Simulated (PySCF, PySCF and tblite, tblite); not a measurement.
# C₅H₉BO₂: a scan of ring puckering, part 2 of 4

PySCF and tblite. Atoms count from 0. The steps go on from the part before.

## 9. Shieldings, coordinate held at 6.8: PBE0/pcSseg-1

Job settings and geometry (Å):

```
{"job": {"kind": "nmr", "xc": "PBE0", "basis": "pcSseg-1", "every": 1, "pop": false}, "charge": 0, "multiplicity": 1}
O      2.512751     0.656549     0.166659
B      1.837690    -0.337061    -0.461198
O      2.239460    -0.881683    -1.635319
C      0.502022    -0.891039     0.217935
C     -0.536022     0.205733     0.459476
C     -1.920323    -0.229677     0.871199
C     -2.520867     0.413245    -0.124619
C     -1.234548     0.804885    -0.796720
H      3.308183     0.983241    -0.255954
H      3.044595    -0.540643    -2.028451
H      0.744276    -1.338488     1.184274
H      0.056273    -1.672714    -0.397437
H     -0.113483     0.974332     1.108202
H     -2.264073    -0.789597     1.722167
H     -3.545111     0.550470    -0.423617
H     -1.076938     1.869157    -0.972164
H     -1.021469     0.253857    -1.709674
```

Output:

```text
coarse grid: 14272 points
cycle   1  E = -370.6055162492  dE =  1.237e+00  |g| = 9.052e-01  |ddm| = 3.652e+00
cycle   2  E = -370.5084956267  dE =  9.702e-02  |g| = 1.183e+00  |ddm| = 1.465e+00
cycle   3  E = -370.7626064736  dE = -2.541e-01  |g| = 7.183e-02  |ddm| = 8.409e-01
cycle   4  E = -370.7634945462  dE = -8.881e-04  |g| = 3.070e-02  |ddm| = 7.256e-02
cycle   5  E = -370.7637083552  dE = -2.138e-04  |g| = 6.861e-03  |ddm| = 2.814e-02
cycle   6  E = -370.7637168567  dE = -8.502e-06  |g| = 3.164e-03  |ddm| = 7.612e-03
cycle   7  E = -370.7637192587  dE = -2.402e-06  |g| = 6.923e-04  |ddm| = 2.942e-03
final grid: 138016 points
cycle   8  E = -370.8303269161  dE = -4.593e-05  |g| = 1.008e-02  |ddm| = 3.197e-02
cycle   9  E = -370.8303118169  dE =  1.510e-05  |g| = 1.328e-02  |ddm| = 1.916e-02
cycle  10  E = -370.8303502451  dE = -3.843e-05  |g| = 1.072e-03  |ddm| = 1.062e-02
cycle  11  E = -370.8303504854  dE = -2.403e-07  |g| = 3.305e-04  |ddm| = 1.033e-03
cycle  12  E = -370.8303505079  dE = -2.243e-08  |g| = 1.411e-04  |ddm| = 3.538e-04
cycle  13  E = -370.8303505125  dE = -4.640e-09  |g| = 2.497e-05  |ddm| = 1.247e-04
cycle  14  E = -370.8303505126  dE = -1.249e-10  |g| = 6.570e-06  |ddm| = 2.755e-05
converged SCF energy = -370.8303505126

GIAO shielding tensors (ppm)
atom      isotropic    diamagn.    paramagn.     s11        s22        s33       span
  0 O      216.279     386.633    -170.355    127.467    257.121    264.248    136.781
  1 B       71.590     194.361    -122.771     53.426     68.447     92.899     39.473
  2 O      210.718     383.642    -172.924    125.999    247.614    258.543    132.544
  3 C      163.783     250.835     -87.052    151.427    161.181    178.741     27.314
  4 C      143.394     244.597    -101.203    130.890    143.249    156.042     25.153
  5 C       33.707     254.119    -220.413    -71.307     29.907    142.521    213.828
  6 C       44.672     257.497    -212.825    -67.870     46.880    155.007    222.877
  7 C      148.036     248.918    -100.882    132.426    152.045    159.637     27.211
  8 H       28.443      30.258      -1.815     23.092     23.352     38.886     15.795
  9 H       28.394      29.551      -1.157     23.138     23.169     38.874     15.736
 10 H       30.564      30.841      -0.277     26.961     28.516     36.214      9.252
 11 H       31.060      32.013      -0.952     27.803     30.316     35.063      7.260
 12 H       28.587      31.441      -2.854     24.676     28.832     32.254      7.578
 13 H       25.301      31.957      -6.656     24.337     25.179     26.388      2.051
 14 H       25.445      31.625      -6.180     24.095     25.035     27.204      3.109
 15 H       29.166      30.444      -1.279     26.060     27.379     34.058      7.997
 16 H       29.668      31.242      -1.574     26.660     29.625     32.719      6.058
```

Run time: 21 s. Hardware: 1 thread of Arm Neoverse V2, shared host; peak memory 0.88 GiB.

This run: HOMO -6.93 eV, LUMO 0.51 eV; dipole 2.89 D.

## 10. Shieldings, coordinate held at 31.8: PBE0/pcSseg-1

Job settings and geometry (Å):

```
{"job": {"kind": "nmr", "xc": "PBE0", "basis": "pcSseg-1", "every": 1, "pop": false}, "charge": 0, "multiplicity": 1}
O      2.478105     0.721349     0.195391
B      1.862460    -0.306217    -0.439390
O      2.302600    -0.824417    -1.611624
C      0.553418    -0.930173     0.229430
C     -0.556209     0.103374     0.427209
C     -1.965380    -0.348700     0.724541
C     -2.457398     0.703472     0.061847
C     -1.286282     0.697755    -0.880435
H      3.255303     1.094678    -0.222655
H      3.085156    -0.431872    -2.002520
H      0.803963    -1.334922     1.212431
H      0.174876    -1.755395    -0.373135
H     -0.217829     0.903527     1.074891
H     -2.344317    -0.966378     1.522687
H     -3.452608     1.094033    -0.076677
H     -0.906832     1.643586    -1.275748
H     -1.355261    -0.040627    -1.666284
```

Output:

```text
coarse grid: 14272 points
cycle   1  E = -370.5735301778  dE =  1.236e+00  |g| = 9.016e-01  |ddm| = 3.621e+00
cycle   2  E = -370.4779140710  dE =  9.562e-02  |g| = 1.178e+00  |ddm| = 1.481e+00
cycle   3  E = -370.7288103009  dE = -2.509e-01  |g| = 7.208e-02  |ddm| = 8.587e-01
cycle   4  E = -370.7297019519  dE = -8.917e-04  |g| = 3.104e-02  |ddm| = 7.429e-02
cycle   5  E = -370.7299177542  dE = -2.158e-04  |g| = 8.018e-03  |ddm| = 3.027e-02
cycle   6  E = -370.7299284695  dE = -1.072e-05  |g| = 4.323e-03  |ddm| = 9.541e-03
cycle   7  E = -370.7299331073  dE = -4.638e-06  |g| = 7.008e-04  |ddm| = 4.153e-03
final grid: 138016 points
cycle   8  E = -370.7970167230  dE = -4.480e-05  |g| = 1.005e-02  |ddm| = 3.231e-02
cycle   9  E = -370.7970019939  dE =  1.473e-05  |g| = 1.321e-02  |ddm| = 2.079e-02
cycle  10  E = -370.7970397139  dE = -3.772e-05  |g| = 1.120e-03  |ddm| = 1.149e-02
cycle  11  E = -370.7970399723  dE = -2.585e-07  |g| = 3.815e-04  |ddm| = 1.171e-03
cycle  12  E = -370.7970400028  dE = -3.047e-08  |g| = 1.667e-04  |ddm| = 4.415e-04
cycle  13  E = -370.7970400093  dE = -6.489e-09  |g| = 2.456e-05  |ddm| = 1.499e-04
cycle  14  E = -370.7970400094  dE = -1.166e-10  |g| = 8.687e-06  |ddm| = 3.243e-05
converged SCF energy = -370.7970400094

GIAO shielding tensors (ppm)
atom      isotropic    diamagn.    paramagn.     s11        s22        s33       span
  0 O      216.876     386.635    -169.759    129.931    257.602    263.094    133.163
  1 B       71.851     193.927    -122.076     54.120     68.487     92.945     38.825
  2 O      211.027     383.400    -172.373    126.461    247.003    259.616    133.155
  3 C      162.276     249.677     -87.401    145.024    162.803    179.001     33.978
  4 C      140.445     243.945    -103.501    117.980    135.859    167.494     49.514
  5 C       30.423     255.490    -225.066    -83.632     28.392    146.509    230.141
  6 C       38.039     258.871    -220.832    -83.986     37.407    160.696    244.682
  7 C      147.583     248.051    -100.468    126.422    151.357    164.969     38.547
  8 H       28.437      30.243      -1.806     23.078     23.399     38.835     15.757
  9 H       28.389      29.500      -1.111     23.108     23.248     38.809     15.701
 10 H       30.411      30.333       0.078     26.844     28.592     35.796      8.952
 11 H       30.945      31.638      -0.693     27.840     29.872     35.123      7.283
 12 H       28.451      32.001      -3.550     23.017     29.068     33.267     10.250
 13 H       25.158      31.737      -6.579     23.647     24.857     26.970      3.322
 14 H       25.123      31.975      -6.852     23.550     24.250     27.569      4.019
 15 H       29.275      30.944      -1.669     25.246     27.873     34.707      9.461
 16 H       29.454      31.578      -2.124     27.308     28.080     32.973      5.665
```

It took 21 s on 1 thread of Arm Neoverse V2, shared host; peak memory 0.83 GiB.

This run: HOMO -6.63 eV, LUMO -0.11 eV; dipole 2.61 D.

## 11. Shieldings, coordinate held at -25.9: PBE0/pcSseg-1

Job settings and geometry (Å):

```
{"job": {"kind": "nmr", "xc": "PBE0", "basis": "pcSseg-1", "every": 1, "pop": false}, "charge": 0, "multiplicity": 1}
O      2.517582     0.574778     0.119615
B      1.783659    -0.387607    -0.489575
O      2.160892    -0.995019    -1.640298
C      0.403425    -0.836732     0.181422
C     -0.489490     0.348698     0.525973
C     -1.887402    -0.010262     0.962963
C     -2.327863    -0.004695    -0.296705
C     -1.250218     0.956885    -0.724657
H      3.338529     0.836080    -0.299844
H      2.992366    -0.725740    -2.034123
H      0.609686    -1.382966     1.105020
H     -0.136817    -1.516264    -0.477847
H      0.070835     1.064094     1.136121
H     -2.239832    -0.471291     1.870565
H     -3.273791    -0.240140    -0.755921
H     -1.526272     1.995724    -0.586768
H     -0.771522     0.817529    -1.695983
```

Output:

```text
coarse grid: 14272 points
cycle   1  E = -370.5864858354  dE =  1.248e+00  |g| = 9.007e-01  |ddm| = 3.603e+00
cycle   2  E = -370.4889250595  dE =  9.756e-02  |g| = 1.181e+00  |ddm| = 1.480e+00
cycle   3  E = -370.7412759403  dE = -2.524e-01  |g| = 6.845e-02  |ddm| = 8.550e-01
cycle   4  E = -370.7420625012  dE = -7.866e-04  |g| = 3.011e-02  |ddm| = 7.136e-02
cycle   5  E = -370.7422676978  dE = -2.052e-04  |g| = 6.490e-03  |ddm| = 3.126e-02
cycle   6  E = -370.7422754522  dE = -7.754e-06  |g| = 2.785e-03  |ddm| = 8.458e-03
final grid: 138016 points
cycle   7  E = -370.8089547297  dE = -4.305e-05  |g| = 1.129e-02  |ddm| = 4.036e-02
cycle   8  E = -370.8089259054  dE =  2.882e-05  |g| = 1.605e-02  |ddm| = 2.535e-02
cycle   9  E = -370.8089837897  dE = -5.788e-05  |g| = 1.814e-03  |ddm| = 1.458e-02
cycle  10  E = -370.8089846101  dE = -8.204e-07  |g| = 4.001e-04  |ddm| = 1.881e-03
cycle  11  E = -370.8089846455  dE = -3.538e-08  |g| = 1.283e-04  |ddm| = 4.309e-04
cycle  12  E = -370.8089846488  dE = -3.297e-09  |g| = 2.963e-05  |ddm| = 1.178e-04
cycle  13  E = -370.8089846490  dE = -1.628e-10  |g| = 8.603e-06  |ddm| = 3.429e-05
converged SCF energy = -370.8089846490

GIAO shielding tensors (ppm)
atom      isotropic    diamagn.    paramagn.     s11        s22        s33       span
  0 O      216.535     386.479    -169.945    128.415    257.145    264.044    135.629
  1 B       71.659     194.076    -122.417     54.032     67.770     93.175     39.144
  2 O      211.123     383.574    -172.451    126.977    248.368    258.025    131.048
  3 C      151.303     250.606     -99.302    113.999    163.097    176.814     62.815
  4 C      141.768     242.669    -100.901    126.537    139.502    159.264     32.727
  5 C       22.247     257.046    -234.799    -91.308     10.528    147.521    238.829
  6 C       33.326     255.994    -222.668    -84.068     30.206    153.840    237.908
  7 C      145.780     249.361    -103.581    126.074    148.206    163.061     36.987
  8 H       28.417      30.133      -1.716     23.084     23.370     38.795     15.711
  9 H       28.374      29.448      -1.075     23.109     23.217     38.795     15.686
 10 H       29.924      30.629      -0.706     26.991     28.612     34.168      7.178
 11 H       31.296      31.735      -0.439     28.132     30.746     35.010      6.878
 12 H       28.682      31.264      -2.581     24.848     28.165     33.034      8.186
 13 H       24.732      32.139      -7.407     23.552     24.591     26.053      2.501
 14 H       25.143      31.716      -6.573     23.540     23.964     27.924      4.384
 15 H       28.811      31.036      -2.225     25.573     27.249     33.612      8.039
 16 H       29.825      31.374      -1.550     25.843     29.524     34.107      8.263
```

Wall time 21 s (1 thread of Arm Neoverse V2, shared host); peak memory 0.83 GiB.

Key values: HOMO -6.76 eV, LUMO 0.16 eV; dipole 2.78 D.

## 12. Shieldings, coordinate held at -13.4: PBE0/pcSseg-1

Job settings and geometry (Å):

```
{"job": {"kind": "nmr", "xc": "PBE0", "basis": "pcSseg-1", "every": 1, "pop": false}, "charge": 0, "multiplicity": 1}
O      2.520949     0.599967     0.139585
B      1.803323    -0.369690    -0.477537
O      2.187332    -0.953927    -1.638007
C      0.435217    -0.851968     0.194011
C     -0.506687     0.310082     0.501552
C     -1.888674    -0.096135     0.947105
C     -2.432345     0.141680    -0.243203
C     -1.233329     0.897058    -0.749465
H      3.333814     0.883838    -0.280965
H      3.010538    -0.662181    -2.033245
H      0.651179    -1.369353     1.131356
H     -0.077028    -1.563062    -0.454043
H      0.011879     1.044123     1.123145
H     -2.226491    -0.589366     1.841457
H     -3.421923     0.034310    -0.652455
H     -1.356735     1.976832    -0.719205
H     -0.821453     0.603192    -1.715156
```

Output:

```text
coarse grid: 14272 points
cycle   1  E = -370.6019675374  dE =  1.244e+00  |g| = 9.037e-01  |ddm| = 3.624e+00
cycle   2  E = -370.5043116358  dE =  9.766e-02  |g| = 1.183e+00  |ddm| = 1.472e+00
cycle   3  E = -370.7582603620  dE = -2.539e-01  |g| = 6.978e-02  |ddm| = 8.467e-01
cycle   4  E = -370.7590837106  dE = -8.233e-04  |g| = 3.053e-02  |ddm| = 7.170e-02
cycle   5  E = -370.7592941965  dE = -2.105e-04  |g| = 6.822e-03  |ddm| = 2.996e-02
cycle   6  E = -370.7593027532  dE = -8.557e-06  |g| = 3.010e-03  |ddm| = 8.291e-03
final grid: 138016 points
cycle   7  E = -370.8257378383  dE = -4.273e-05  |g| = 1.109e-02  |ddm| = 3.031e-02
cycle   8  E = -370.8257108570  dE =  2.698e-05  |g| = 1.566e-02  |ddm| = 2.225e-02
cycle   9  E = -370.8257660878  dE = -5.523e-05  |g| = 1.586e-03  |ddm| = 1.302e-02
cycle  10  E = -370.8257667072  dE = -6.194e-07  |g| = 3.613e-04  |ddm| = 1.608e-03
cycle  11  E = -370.8257667360  dE = -2.885e-08  |g| = 1.243e-04  |ddm| = 3.716e-04
cycle  12  E = -370.8257667392  dE = -3.112e-09  |g| = 2.760e-05  |ddm| = 1.010e-04
cycle  13  E = -370.8257667393  dE = -1.353e-10  |g| = 7.838e-06  |ddm| = 3.137e-05
converged SCF energy = -370.8257667393

GIAO shielding tensors (ppm)
atom      isotropic    diamagn.    paramagn.     s11        s22        s33       span
  0 O      216.332     386.571    -170.239    127.389    256.976    264.630    137.241
  1 B       71.561     194.260    -122.699     53.587     68.160     92.935     39.348
  2 O      210.898     383.652    -172.754    126.638    248.071    257.985    131.347
  3 C      158.603     250.833     -92.230    135.209    163.214    177.387     42.177
  4 C      143.315     243.653    -100.337    131.699    145.443    152.804     21.106
  5 C       28.882     255.189    -226.307    -78.980     20.589    145.038    224.018
  6 C       40.214     256.596    -216.382    -72.353     40.109    152.887    225.240
  7 C      147.126     249.244    -102.118    129.062    151.176    161.141     32.079
  8 H       28.420      30.197      -1.776     23.083     23.344     38.833     15.750
  9 H       28.375      29.509      -1.134     23.101     23.180     38.845     15.744
 10 H       30.277      30.818      -0.541     26.942     28.557     35.331      8.389
 11 H       31.197      31.973      -0.777     27.967     30.632     34.990      7.022
 12 H       28.736      31.418      -2.682     24.977     28.523     32.707      7.731
 13 H       25.073      31.995      -6.922     24.175     25.097     25.948      1.773
 14 H       25.337      31.701      -6.364     24.010     24.353     27.649      3.639
 15 H       28.892      30.562      -1.670     26.408     26.867     33.401      6.993
 16 H       29.904      31.257      -1.353     25.936     29.934     33.842      7.906
```

Wall time 21 s (1 thread of Arm Neoverse V2, shared host); peak memory 0.84 GiB.

In short: HOMO -6.90 eV, LUMO 0.49 eV; dipole 2.89 D.

## 13. Shieldings, coordinate held at 0.1: PBE0/pcSseg-1

Job settings and geometry (Å):

```
{"job": {"kind": "nmr", "xc": "PBE0", "basis": "pcSseg-1", "every": 1, "pop": false}, "charge": 0, "multiplicity": 1}
O      2.519787     0.637894     0.160736
B      1.828904    -0.346725    -0.464286
O      2.224231    -0.902069    -1.635501
C      0.481566    -0.878750     0.210200
C     -0.527315     0.239628     0.471635
C     -1.907805    -0.187750     0.903093
C     -2.506298     0.321833    -0.167850
C     -1.232577     0.832789    -0.781462
H      3.322020     0.947881    -0.261939
H      3.034273    -0.573706    -2.029267
H      0.714216    -1.349336     1.167826
H      0.014574    -1.638161    -0.417287
H     -0.072432     0.998924     1.110329
H     -2.246323    -0.726275     1.770154
H     -3.526315     0.382137    -0.504101
H     -1.162625     1.914621    -0.889649
H     -0.945464     0.357632    -1.717871
```

Output:

```text
coarse grid: 14272 points
cycle   1  E = -370.6069950887  dE =  1.238e+00  |g| = 9.050e-01  |ddm| = 3.656e+00
cycle   2  E = -370.5097155311  dE =  9.728e-02  |g| = 1.184e+00  |ddm| = 1.455e+00
cycle   3  E = -370.7639893537  dE = -2.543e-01  |g| = 7.132e-02  |ddm| = 8.324e-01
cycle   4  E = -370.7648616731  dE = -8.723e-04  |g| = 3.064e-02  |ddm| = 7.184e-02
cycle   5  E = -370.7650745042  dE = -2.128e-04  |g| = 6.762e-03  |ddm| = 2.785e-02
cycle   6  E = -370.7650828927  dE = -8.389e-06  |g| = 3.007e-03  |ddm| = 7.503e-03
final grid: 138016 points
cycle   7  E = -370.8314233359  dE = -4.203e-05  |g| = 1.099e-02  |ddm| = 3.052e-02
cycle   8  E = -370.8313976477  dE =  2.569e-05  |g| = 1.542e-02  |ddm| = 2.020e-02
cycle   9  E = -370.8314510688  dE = -5.342e-05  |g| = 1.533e-03  |ddm| = 1.169e-02
cycle  10  E = -370.8314516477  dE = -5.788e-07  |g| = 3.406e-04  |ddm| = 1.529e-03
cycle  11  E = -370.8314516728  dE = -2.512e-08  |g| = 1.256e-04  |ddm| = 3.540e-04
cycle  12  E = -370.8314516760  dE = -3.192e-09  |g| = 2.582e-05  |ddm| = 9.834e-05
cycle  13  E = -370.8314516761  dE = -1.177e-10  |g| = 7.826e-06  |ddm| = 2.585e-05
converged SCF energy = -370.8314516761

GIAO shielding tensors (ppm)
atom      isotropic    diamagn.    paramagn.     s11        s22        s33       span
  0 O      216.132     386.606    -170.474    127.085    256.812    264.499    137.414
  1 B       71.522     194.389    -122.866     53.311     68.367     92.888     39.576
  2 O      210.476     383.686    -173.210    125.895    247.378    258.155    132.260
  3 C      163.068     250.916     -87.847    149.326    161.611    178.268     28.942
  4 C      143.720     244.431    -100.711    132.731    145.903    152.527     19.796
  5 C       33.134     254.112    -220.978    -72.066     28.394    143.075    215.141
  6 C       44.356     256.873    -212.517    -67.474     46.474    154.068    221.542
  7 C      147.993     249.222    -101.229    131.850    151.978    160.151     28.301
  8 H       28.438      30.241      -1.803     23.104     23.351     38.857     15.753
  9 H       28.396      29.565      -1.169     23.140     23.186     38.862     15.721
 10 H       30.517      30.880      -0.363     26.948     28.516     36.087      9.139
 11 H       31.090      32.049      -0.959     27.823     30.424     35.023      7.200
 12 H       28.651      31.417      -2.767     24.859     28.805     32.288      7.429
 13 H       25.270      31.982      -6.712     24.414     25.175     26.221      1.807
 14 H       25.458      31.573      -6.115     24.126     24.923     27.324      3.198
 15 H       29.063      30.368      -1.304     26.312     27.119     33.758      7.445
 16 H       29.761      31.217      -1.456     26.334     29.869     33.080      6.746
```

Wall time 20 s (1 thread of Arm Neoverse V2, shared host); peak memory 0.84 GiB.

This run: HOMO -6.95 eV, LUMO 0.54 eV; dipole 2.91 D.

## 14. Shieldings, coordinate held at 13.4: PBE0/pcSseg-1

Job settings and geometry (Å):

```
{"job": {"kind": "nmr", "xc": "PBE0", "basis": "pcSseg-1", "every": 1, "pop": false}, "charge": 0, "multiplicity": 1}
O      2.498655     0.679430     0.177050
B      1.844825    -0.327390    -0.452771
O      2.256812    -0.860538    -1.628437
C      0.517854    -0.909214     0.219762
C     -0.542050     0.169378     0.445453
C     -1.933158    -0.262700     0.838571
C     -2.517603     0.505629    -0.076195
C     -1.236337     0.773411    -0.816262
H      3.285621     1.026239    -0.245642
H      3.051871    -0.500047    -2.024542
H      0.760569    -1.348977     1.189356
H      0.094936    -1.702761    -0.396643
H     -0.145750     0.944958     1.099363
H     -2.286607    -0.835244     1.677358
H     -3.539030     0.725568    -0.331827
H     -0.996476     1.809663    -1.059490
H     -1.107313     0.152784    -1.698273
```

Output:

```text
coarse grid: 14272 points
cycle   1  E = -370.6017954178  dE =  1.239e+00  |g| = 9.050e-01  |ddm| = 3.640e+00
cycle   2  E = -370.5050298668  dE =  9.677e-02  |g| = 1.183e+00  |ddm| = 1.479e+00
cycle   3  E = -370.7587786245  dE = -2.537e-01  |g| = 7.216e-02  |ddm| = 8.538e-01
cycle   4  E = -370.7596766184  dE = -8.980e-04  |g| = 3.078e-02  |ddm| = 7.351e-02
cycle   5  E = -370.7598911642  dE = -2.145e-04  |g| = 7.049e-03  |ddm| = 2.893e-02
cycle   6  E = -370.7598999693  dE = -8.805e-06  |g| = 3.387e-03  |ddm| = 7.970e-03
cycle   7  E = -370.7599027455  dE = -2.776e-06  |g| = 6.879e-04  |ddm| = 3.175e-03
final grid: 138016 points
cycle   8  E = -370.8265310812  dE = -4.624e-05  |g| = 1.008e-02  |ddm| = 3.246e-02
cycle   9  E = -370.8265157886  dE =  1.529e-05  |g| = 1.331e-02  |ddm| = 1.997e-02
cycle  10  E = -370.8265542843  dE = -3.850e-05  |g| = 1.105e-03  |ddm| = 1.114e-02
cycle  11  E = -370.8265545427  dE = -2.584e-07  |g| = 3.377e-04  |ddm| = 1.083e-03
cycle  12  E = -370.8265545663  dE = -2.362e-08  |g| = 1.463e-04  |ddm| = 3.695e-04
cycle  13  E = -370.8265545713  dE = -4.959e-09  |g| = 2.342e-05  |ddm| = 1.287e-04
cycle  14  E = -370.8265545714  dE = -1.073e-10  |g| = 6.768e-06  |ddm| = 2.884e-05
converged SCF energy = -370.8265545714

GIAO shielding tensors (ppm)
atom      isotropic    diamagn.    paramagn.     s11        s22        s33       span
  0 O      216.613     386.693    -170.080    128.251    257.487    264.100    135.849
  1 B       71.656     194.294    -122.639     53.562     68.478     92.927     39.365
  2 O      210.652     383.596    -172.945    125.730    247.564    258.660    132.930
  3 C      163.835     250.576     -86.742    151.016    161.370    179.119     28.103
  4 C      142.795     244.647    -101.852    128.203    140.977    159.204     31.001
  5 C       33.440     254.388    -220.948    -72.458     30.165    142.613    215.071
  6 C       43.736     258.218    -214.481    -70.162     45.464    155.907    226.068
  7 C      147.909     248.577    -100.667    131.817    152.863    159.047     27.230
  8 H       28.433      30.261      -1.827     23.068     23.355     38.878     15.810
  9 H       28.393      29.556      -1.163     23.119     23.180     38.881     15.763
 10 H       30.573      30.722      -0.149     26.964     28.520     36.236      9.272
 11 H       31.025      31.928      -0.902     27.835     30.152     35.088      7.253
 12 H       28.546      31.586      -3.040     24.396     28.880     32.361      7.966
 13 H       25.283      31.893      -6.610     24.164     25.191     26.493      2.329
 14 H       25.392      31.757      -6.365     24.028     24.956     27.192      3.165
 15 H       29.247      30.593      -1.347     25.813     27.609     34.318      8.505
 16 H       29.592      31.310      -1.718     27.044     29.225     32.507      5.464
```

It took 20 s on 1 thread of Arm Neoverse V2, shared host; peak memory 0.84 GiB.

In short: HOMO -6.89 eV, LUMO 0.45 eV; dipole 2.84 D.

[end of part 2 of 4]
